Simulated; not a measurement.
# Be2BH6: from a guess to a relaxed structure, part 4 of 4

The task: take a trial cell of Be2BH6 to zero force and stress.

DFT PBE, scalar-relativistic, plane waves, PAW.

## 6. Variant: mp_grid.grid [8, 8, 8]

File input.yaml:

```yaml
crystal:
  lattice:
    - [0.0, 2.7870074127, 2.7870074127]
    - [2.7870074127, 0.0, 2.7870074127]
    - [2.7870074127, 2.7870074127, 0.0]
  atoms:
    - { symbol: Be, position: [0.25, 0.25, 0.25] }
    - { symbol: Be, position: [0.75, 0.75, 0.75] }
    - { symbol: B, position: [0.0, 0.0, 0.0] }
    - { symbol: H, position: [0.7403976478, 0.2596023522, 0.2596023522] }
    - { symbol: H, position: [0.2596023522, 0.7403976478, 0.7403976478] }
    - { symbol: H, position: [0.2596023522, 0.7403976478, 0.2596023522] }
    - { symbol: H, position: [0.7403976478, 0.2596023522, 0.7403976478] }
    - { symbol: H, position: [0.2596023522, 0.2596023522, 0.7403976478] }
    - { symbol: H, position: [0.7403976478, 0.7403976478, 0.2596023522] }
basis:
  ecutwfc: 420
kpoints:
  mp_grid: { grid: [8, 8, 8] }
hamiltonian:
  xc: pbe
scf:
  occupations: { method: gaussian, width: 0.1 }
output:
  forces: true
  eigenvalues: true
  stress: true
relax:
  adjacent_minimum: "off"
  f_tol: 0.01
  max_steps: 80
  cell: { stress_tol: 0.05 }
```

Command:

```
$ dft run input.yaml --threads 1 --pin off --max-ram 2048MiB --backend cpu --events-out ev --progress --plain --runs-dir out
```

What it wrote:

```text
Warning: RAYON_NUM_THREADS=1 ignored (pool sized by the plan → 1); use --threads N
The last accepted step is kept in <dir> (removed where the run ends without a failure and the disk answers)
Engine: dft, aarch64-unknown-linux-gnu
Pseudopotentials: kind: paw
Pseudopotential: Be, paw, valence charge 2, recommended cutoff 420 eV (normal), Be.paw
Pseudopotential: B, paw, valence charge 3, recommended cutoff 420 eV (normal), B.paw
Pseudopotential: H, paw, valence charge 1, recommended cutoff 420 eV (normal), H.paw
Functional definition: PBE
  parameter kappa = 0.804
  parameter beta = 0.06672455060314922
  exchange = pbe_x(kappa = kappa, mu = beta*pi^2/3)
  correlation = pbe_c(beta = beta)
Crystal: 9 atoms, lattice volume = 43.296 Å³
Basis set: ecut = 420 eV, 869 PW (Γ), exchange–correlation on 54×54×54 points (8 copies of the dense FFT grid, shifted against one another)
Bands: 16, of which v1, the nominal top of the filled ones, is band 7 counted from 1 (6 counted from 0)
Symmetry: 48 space group operations
Space group: Fm-3m (ITA 225), of the structure as read, at distance tolerance 3.5e-5 Å
k-points: 29 of 512
Non-local potential: Be, projectors of the file, l = 0: 2, l = 1: 2, l = 2: 1
Non-local potential: B, projectors of the file, l = 0: 2, l = 1: 2, l = 2: 1
Non-local potential: H, projectors of the file, l = 0: 2, l = 1: 1
PAW form: soft (Blöchl's): semilocal exchange-correlation on the pseudo side does not see the compensation charge
PAW one-centre angular grid: Be, 110 points (default); XC on 64 Gauss nodes
PAW one-centre angular grid: B, 110 points (default); XC on 64 Gauss nodes
PAW one-centre angular grid: H, 110 points (default); XC on 64 Gauss nodes
Initial density: superposition of atomic densities (neutral atoms: chi_scale 0, normalization atom), corrected by the library's trained network
Initial wavefunctions: pseudopotential atomic-orbital guess
Functional: x = pbe(κ = 0.804, μ = 0.2195149727645171), c = pbe(β = 0.06672455060314922)
SCF iter   1: F=—  HF=-429.501062 eV  |F-HF|=—  |Δ(HF+E_count)|=         —  Δρ=8.23e-3  dr2=4.08e-2  ethr=1.77e-3  ⟨swp⟩=5.3  Hψ=2727  notcnv=0  defer=4
preconditioner: auto → none  [metal: Δε(μ)=0.030 eV  Ē_g=12.587 eV  σ=0.100 eV  W_gap=0.16  n_scr=8 (ndim 8)  ℏωp=20.3 eV  f_vac=0.000  D(μ)=3.13/eV (n_scr^D=26)  sad-step TF]
SCF iter   2: F=—  HF=-429.492117 eV  |F-HF|=—  |Δ(HF+E_count)|=   8.94e-3  Δρ=3.54e-3  dr2=7.98e-3  ethr=3.14e-4  ⟨swp⟩=1.0  Hψ=696  notcnv=0  defer=4
SCF iter   3: F=—  HF=-429.490435 eV  |F-HF|=—  |Δ(HF+E_count)|=   1.68e-3  Δρ=4.41e-4  dr2=6.11e-5  ethr=6.14e-5  ⟨swp⟩=2.4  Hψ=555  notcnv=0  defer=4
SCF iter   4: F=—  HF=-429.490426 eV  |F-HF|=—  |Δ(HF+E_count)|=   9.16e-6  Δρ=1.41e-4  dr2=1.10e-5  ethr=4.70e-7  ⟨swp⟩=2.0  Hψ=548  notcnv=0  defer=4
SCF iter   5: F=—  HF=-429.490425 eV  |F-HF|=—  |Δ(HF+E_count)|=   1.44e-6  Δρ=2.88e-5  dr2=4.33e-7  ethr=8.50e-8  ⟨swp⟩=2.0  Hψ=539  notcnv=0  defer=4
SCF iter   6: F=-429.490425 eV  HF=-429.490425 eV  |F-HF|=7.95e-10  |Δ(HF+E_count)|=   1.54e-8  Δρ=2.65e-6  dr2=3.15e-9  ethr=7.69e-10  ⟨swp⟩=7.8  Hψ=2192  notcnv=0
SCF 1 converged in 6 iterations: F = -429.490425 eV  dr2 = 3.15e-9
relax step   1: F+E_penalty+E_count = -429.49042456 eV  Δ(F+E_penalty+E_count) = +0.000e0 eV  max|allowed force component| = 1.175e-2 eV/Å  Δτ_max = 0.0000 Å  P = -0.050 GPa  Ω = 43.296 Å³  (6 SCF iters, dr2 threshold 1.00e-7 eV, accepted)
Crystal: 9 atoms, lattice volume = 43.333 Å³
Initial density: handed on by an earlier stage of this run
Initial wavefunctions: those handed on with the density
iter 1 solved again at ethr=1.43e-7 eV; its pass at ethr=3.10e-3 eV (dr2=1.86e-5 eV) is discarded
SCF iter   1: F=—  HF=-429.490402 eV  |F-HF|=—  |Δ(HF+E_count)|=         —  Δρ=1.92e-4  dr2=1.85e-5  ethr=1.43e-7  ⟨swp⟩=1.1  Hψ=2372  notcnv=0
preconditioner: auto → none  [metal: Δε(μ)=0.025 eV  Ē_g=12.615 eV  σ=0.100 eV  W_gap=0.14  n_scr=8 (ndim 8)  ℏωp=20.3 eV  f_vac=0.000  D(μ)=3.18/eV (n_scr^D=26)]
SCF iter   2: F=—  HF=-429.490387 eV  |F-HF|=—  |Δ(HF+E_count)|=   1.48e-5  Δρ=6.90e-5  dr2=1.27e-6  ethr=1.42e-7  ⟨swp⟩=2.2  Hψ=595  notcnv=0
SCF iter   3: F=—  HF=-429.490388 eV  |F-HF|=—  |Δ(HF+E_count)|=   5.06e-7  Δρ=3.83e-5  dr2=1.72e-7  ethr=9.79e-9  ⟨swp⟩=2.2  Hψ=579  notcnv=0
SCF iter   4: F=-429.490388 eV  HF=-429.490388 eV  |F-HF|=8.88e-10  |Δ(HF+E_count)|=   1.17e-7  Δρ=3.52e-6  dr2=2.02e-9  ethr=6.63e-11  ⟨swp⟩=2.9  Hψ=1489  notcnv=0
SCF 2 converged in 4 iterations: F = -429.490388 eV  dr2 = 2.02e-9
relax step   2: F+E_penalty+E_count = -429.49038781 eV  Δ(F+E_penalty+E_count) = +3.675e-5 eV  max|allowed force component| = 1.201e-3 eV/Å  Δτ_max = 0.0013 Å  P = -0.056 GPa  Ω = 43.333 Å³  energy of the carried Pulay correction = -7.368e-5 eV  (4 SCF iters, dr2 threshold 8.63e-9 eV, accepted)
Crystal: 9 atoms, lattice volume = 43.318 Å³
iter 1 solved again at ethr=1.51e-9 eV; its pass at ethr=3.10e-3 eV (dr2=1.96e-7 eV) is discarded
SCF iter   1: F=—  HF=-429.490431 eV  |F-HF|=—  |Δ(HF+E_count)|=         —  Δρ=2.46e-5  dr2=1.94e-7  ethr=1.51e-9  ⟨swp⟩=1.2  Hψ=2374  notcnv=0
preconditioner: auto → none  [metal: Δε(μ)=0.024 eV  Ē_g=12.617 eV  σ=0.100 eV  W_gap=0.13  n_scr=8 (ndim 8)  ℏωp=20.3 eV  f_vac=0.000  D(μ)=3.18/eV (n_scr^D=26)]
SCF iter   2: F=—  HF=-429.490421 eV  |F-HF|=—  |Δ(HF+E_count)|=   1.01e-5  Δρ=1.06e-5  dr2=2.68e-8  ethr=1.49e-9  ⟨swp⟩=2.0  Hψ=588  notcnv=0
SCF iter   3: F=-429.490421 eV  HF=-429.490421 eV  |F-HF|=2.34e-9  |Δ(HF+E_count)|=   5.76e-9  Δρ=2.93e-6  dr2=3.88e-9  ethr=6.03e-11  ⟨swp⟩=3.8  Hψ=1051  notcnv=0
SCF 3 converged in 3 iterations: F = -429.490421 eV  dr2 = 3.88e-9
relax step   3: F+E_penalty+E_count = -429.49042061 eV  Δ(F+E_penalty+E_count) = -3.281e-5 eV  max|allowed force component| = 7.108e-4 eV/Å  Δτ_max = 0.0001 Å  P = -0.023 GPa  Ω = 43.318 Å³  energy of the carried Pulay correction = -4.421e-5 eV  (3 SCF iters, dr2 threshold 7.83e-9 eV, accepted)
Initial wavefunctions: pseudopotential atomic-orbital guess (no wavefunctions were taken with the density)
iter 1 solved again at ethr=3.02e-7 eV; its pass at ethr=3.10e-3 eV (dr2=3.93e-5 eV) is discarded
SCF iter   1: F=—  HF=-429.490430 eV  |F-HF|=—  |Δ(HF+E_count)|=         —  Δρ=3.21e-6  dr2=5.03e-9  ethr=3.02e-7  ⟨swp⟩=2.1  Hψ=3600  notcnv=0
eigensolver tolerance schedule: the retry pair's looser diagonalisation over-reported the residual by 7814.31 of it (diagonalisation noise at 3.20 of the residual, at the tolerance the schedule requests for it); recorded, not acted on — ethr = c·dr2/N_el stays at c = 1.0e-1
SCF iter   2: F=—  HF=-429.490421 eV  |F-HF|=—  |Δ(HF+E_count)|=   9.79e-6  Δρ=1.50e-6  dr2=8.57e-10  ethr=3.87e-11  ⟨swp⟩=2.2  Hψ=685  notcnv=0
SCF iter   3: F=—  HF=-429.490421 eV  |F-HF|=—  |Δ(HF+E_count)|=  2.21e-10  Δρ=6.96e-7  dr2=1.12e-10  ethr=6.59e-12  ⟨swp⟩=2.0  Hψ=549  notcnv=0
SCF iter   4: F=-429.490421 eV  HF=-429.490421 eV  |F-HF|=3.41e-12  |Δ(HF+E_count)|=  1.92e-11  Δρ=1.85e-7  dr2=9.78e-12  ethr=1.00e-12  ⟨swp⟩=3.5  Hψ=1029  notcnv=0
SCF 4 converged in 4 iterations: F = -429.490421 eV  dr2 = 9.78e-12
relax step   4: F+E_penalty+E_count = -429.49042062 eV  Δ(F+E_penalty+E_count) = -1.161e-9 eV  max|allowed force component| = 6.846e-4 eV/Å  Δτ_max = 0.0000 Å  P = -0.022 GPa  Ω = 43.318 Å³  stress off target by 2.19e-2 GPa  SCF on the basis re-selected at this cell (its energy is not comparable with the rows above)  (4 SCF iters)
basis re-selected at this cell: Δ(F+E_penalty+E_count) = -1.161e-9 eV, ΔP = +0.001 GPa vs the last step (what re-selecting the basis moved, of the pressure what is left beyond the Pulay correction that the steps carried, after the strain that the cell walked since its last selection, with what the two solves' SCF thresholds leave and, on support functions, any second-order correction that the steps lacked; it is no measure of the basis error at this ecutwfc). This SCF's stress stands 2.19e-2 GPa from its target on what of the cell is left free (relax.cell.stress_tol is 5.00e-2 GPa) and its largest allowed force component is 6.85e-4 eV/Å (relax.f_tol is 1.00e-2 eV/Å): within both
SCF converged after 4 iterations
Free energy (F): -429.490421 eV
Harris-Foulkes:  -429.490421 eV  (|F-HF|=3.41e-12)
Internal energy: -429.474515 eV  (E = F + TS)
E sigma→0 (E₀):  -429.482468 eV
Entropy (-TS):   -0.015905 eV (-1.767 meV/atom)
Fermi energy:    7.086048 eV
--- Per-component energies (eV) ---
  E_band       = 0.722397
  E_kinetic    = 168.282779
  E_local      = -75.130721  (includes V_loc(G=0)·N_el)
  E_nonlocal   = 27.626859
  E_hartree    = 18.743363
  E_xc         = -125.048388
  E_vxc        = -149.267107  (∫ρ·V_xc dr)
  E_paw        = -199.657837  (= ΣΔE_a)
  E_vpaw       = -8.269478  (= ΣTr[D̂ρ^β])
  E_aug_tail   = -0.006639  (compensation charges beyond the density's cutoff)
  E_ewald      = -244.283932
  E_smearing   = -0.015905  (= −TS)
  E_closure    = 0.000000  (closes the sum)
  Σ components = -429.490421   (vs F -429.490421, Δ=0.00e0)
--- Forces (eV/Å), atoms counted from 1 ---
  atom   1  Be     0.00000000    -0.00000000    -0.00000000
  atom   2  Be     0.00000000    -0.00000000    -0.00000000
  atom   3  B     -0.00000000    -0.00000000     0.00000000
  atom   4  H     -0.00068455     0.00000000     0.00000000
  atom   5  H      0.00068455    -0.00000000    -0.00000000
  atom   6  H      0.00000000    -0.00068455     0.00000000
  atom   7  H     -0.00000000     0.00068455    -0.00000000
  atom   8  H      0.00000000     0.00000000    -0.00068455
  atom   9  H     -0.00000000    -0.00000000     0.00068455
  max |Σ_I F_I| component: 1.83e-17 eV/Å
--- Stress (GPa, compression-positive) ---
       -0.021901      -0.000000      -0.000000
       -0.000000      -0.021901      -0.000000
       -0.000000      -0.000000      -0.021901
  P = ⅓ Tr σ = -0.0219 GPa (-0.219 kbar)
--- Band table (eV; the first three rows and the last of 29) ---
  k-point 0: bands = ["-8.4784", "0.7879", "0.7879", "0.7879", "6.2921", "6.2921", "6.2921", "6.7052", "6.9143", "6.9143", "9.5609", "9.5609", "9.5609", "11.6818", "14.9652", "19.9137"]
  k-point 1: bands = ["-8.2981", "-0.1721", "0.7178", "0.7178", "5.9014", "5.9014", "6.4541", "6.7760", "6.7760", "7.4878", "9.4189", "10.8627", "10.8627", "12.0859", "15.4581", "19.2076"]
  k-point 2: bands = ["-7.7642", "-1.9798", "0.5963", "0.5963", "4.5880", "4.5880", "6.4817", "7.9975", "7.9975", "8.5199", "9.7454", "12.9738", "12.9738", "13.3179", "16.4726", "17.8847"]
  k-point 28: bands = ["-5.2845", "-3.1756", "-2.5102", "-2.5102", "3.5257", "4.9639", "8.1589", "8.1589", "12.5341", "12.7523", "12.7523", "13.9362", "14.4190", "14.7053", "16.4321", "16.4322"]
--- Relaxed structure (3 steps of the walk, 3 accepted, 1 SCFs on fresh bases) ---
  F+E_penalty+E_count = -429.49042062 eV   max|allowed force component| = 6.846e-4 eV/Å   (the final SCF, on the basis selected at the relaxed cell)
  cell:  # Å, volume = 43.3179 Å³
    - [-1.5166693316665777e-33, 2.7874849221137543, 2.7874849221137543]
    - [2.7874849221137543, -2.1575715951792264e-34, 2.7874849221137543]
    - [2.7874849221137543, 2.7874849221137543, -1.934649068740044e-33]
  atoms:
    - { symbol: Be, position: [0.24999999999999997, 0.24999999999999997, 0.24999999999999997] }
    - { symbol: Be, position: [0.75, 0.75, 0.75] }
    - { symbol: B, position: [2.10719273327673e-20, 2.188238607633523e-20, -1.2427034068042235e-20] }
    - { symbol: H, position: [0.7406158508582434, 0.2593841491417564, 0.2593841491417564] }
    - { symbol: H, position: [0.25938414914175645, 0.7406158508582434, 0.7406158508582434] }
    - { symbol: H, position: [0.2593841491417564, 0.7406158508582434, 0.2593841491417564] }
    - { symbol: H, position: [0.7406158508582434, 0.25938414914175645, 0.7406158508582434] }
    - { symbol: H, position: [0.2593841491417564, 0.2593841491417564, 0.7406158508582434] }
    - { symbol: H, position: [0.7406158508582434, 0.7406158508582434, 0.25938414914175645] }
```

Run time: 4.6 s. Hardware: 1 thread of Arm Neoverse V2, shared host; peak memory 0.29 GiB.

| run | ending | energy change | pressure (GPa) | gap (eV) | force (eV/Å) | cycles | time |
| --- | --- | --- | --- | --- | --- | --- | --- |
| step 5 | converged | 0 | 0.0 | 0.00 | 0.00 | - | 7.7 s |
| variant | converged | +3.5 meV/atom | 0.0 | 0.00 | 0.00 | - | 4.6 s |

Changing the k-point mesh moves the energy by +3.5 meV/atom, and the final volume goes from 43.22 to 43.32 Å³. Sampling errors of the energy have no fixed sign. Cost: 4.6 s against 7.7 s. The variant is not converged in its settings.

## 7. What came out

The summary covers parts 1 to 4. Changes of volume or cell count from the first structure of part 1.

| quantity | value |
| --- | --- |
| symmetry at the end (tolerance 0.05 Å) | space group Fm-3m (No. 225) |
| conventional cell | a = 5.571 Å, b = 5.571 Å, c = 5.571 Å, α = 90.00°, β = 90.00°, γ = 90.00° |
| volume | 4.80 Å³/atom |
| energy over the elements (uncorrected; H, N, O, F and Cl as molecules) | +0.80 eV/atom |
| gap on the mesh | none (metal) |

The space group Fm-3m (No. 225) is kept, and the volume per atom shrinks by 41.7 % from the first guess. The formation energy is positive, so the separate elements lie lower. No finished test with a distortion of lower symmetry is shown, so the end may be a saddle point.
